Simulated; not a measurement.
Write a Python script for the program's Python interface that makes energies of removing a hydrogen of CH5FOSn, SMILES O[CH](F)[SnH3]. Level of theory (for the species named): Hartree-Fock, def2-SVPD basis, multiplicity 1.

`ch5fosn.xyz`
```text
9

O     1.47100    0.67340   -0.89950
C     0.47280    0.87110    0.10640
F    -0.41530    1.91740   -0.20980
Sn   -0.57260   -0.92950    0.35960
H     0.91010    0.55400   -1.76250
H     1.00080    1.11940    1.05620
H    -1.45440   -1.31580   -1.12460
H     0.48470   -2.22860    0.76370
H    -1.80850   -0.70770    1.69340
```

Script `bde.py`:
```python
# -*- coding: utf-8 -*-
import dft as az


def single_point(molecule, charge=0, unpaired=0):
    calc = molecule.calculation().basis(gaussian="def2-SVPD").functional("HF")
    if charge:
        calc = calc.charge(charge)
    if unpaired:
        calc = calc.spin("collinear", total=unpaired)
    report = calc.run().report
    if report["published_state_doubts"]:
        print("  doubts:", report["published_state_doubts"])
    return report["free_energy_ev"]

def without(molecule, index):
    rest = az.Crystal.molecule()
    for i, site in enumerate(molecule.cartesian_sites):
        if i != index:
            rest = rest.atom(site.symbol, site.position_ang)
    return rest

ch5fosn = az.Crystal.molecule_from_extxyz("ch5fosn.xyz")

whole = single_point(ch5fosn, 0)
hydrogen = single_point(az.Crystal.molecule().atom("H", (0, 0, 0)), 0, 1)
print(f"E(molecule) = {whole:.5f} eV, E(H) = {hydrogen:.5f} eV")
for index in [4, 5, 8]:
    radical = single_point(without(ch5fosn, index), 0, 1)
    print(f"H{index}: homolysis {23.060548 * (radical + hydrogen - whole):.1f} kcal/mol")
```

`python bde.py` gives:
```text
E(molecule) = -11651.77058 eV, E(H) = -13.58606 eV
H4: homolysis 70.4 kcal/mol
H5: homolysis 82.2 kcal/mol
H8: homolysis 57.8 kcal/mol
```

Notes:
- Total energies depend on the basis set; only differences at equal settings carry meaning.
- The geometry is a force-field or estimated start, not a minimum of this method, and the basis set is short of its limit. All parts are taken at fixed geometry, without zero-point energy.
- def2 sets replace the cores of elements past krypton by effective core potentials.
- Hartree-Fock leaves correlation out, so bond, atomisation and ionisation energies come out well too low.
- The spin-orbit lowering of heavy atoms is left out.
- The whole script took 23 s on 1 thread of Arm Neoverse V1 (shared host), peak memory 0.54 GiB.
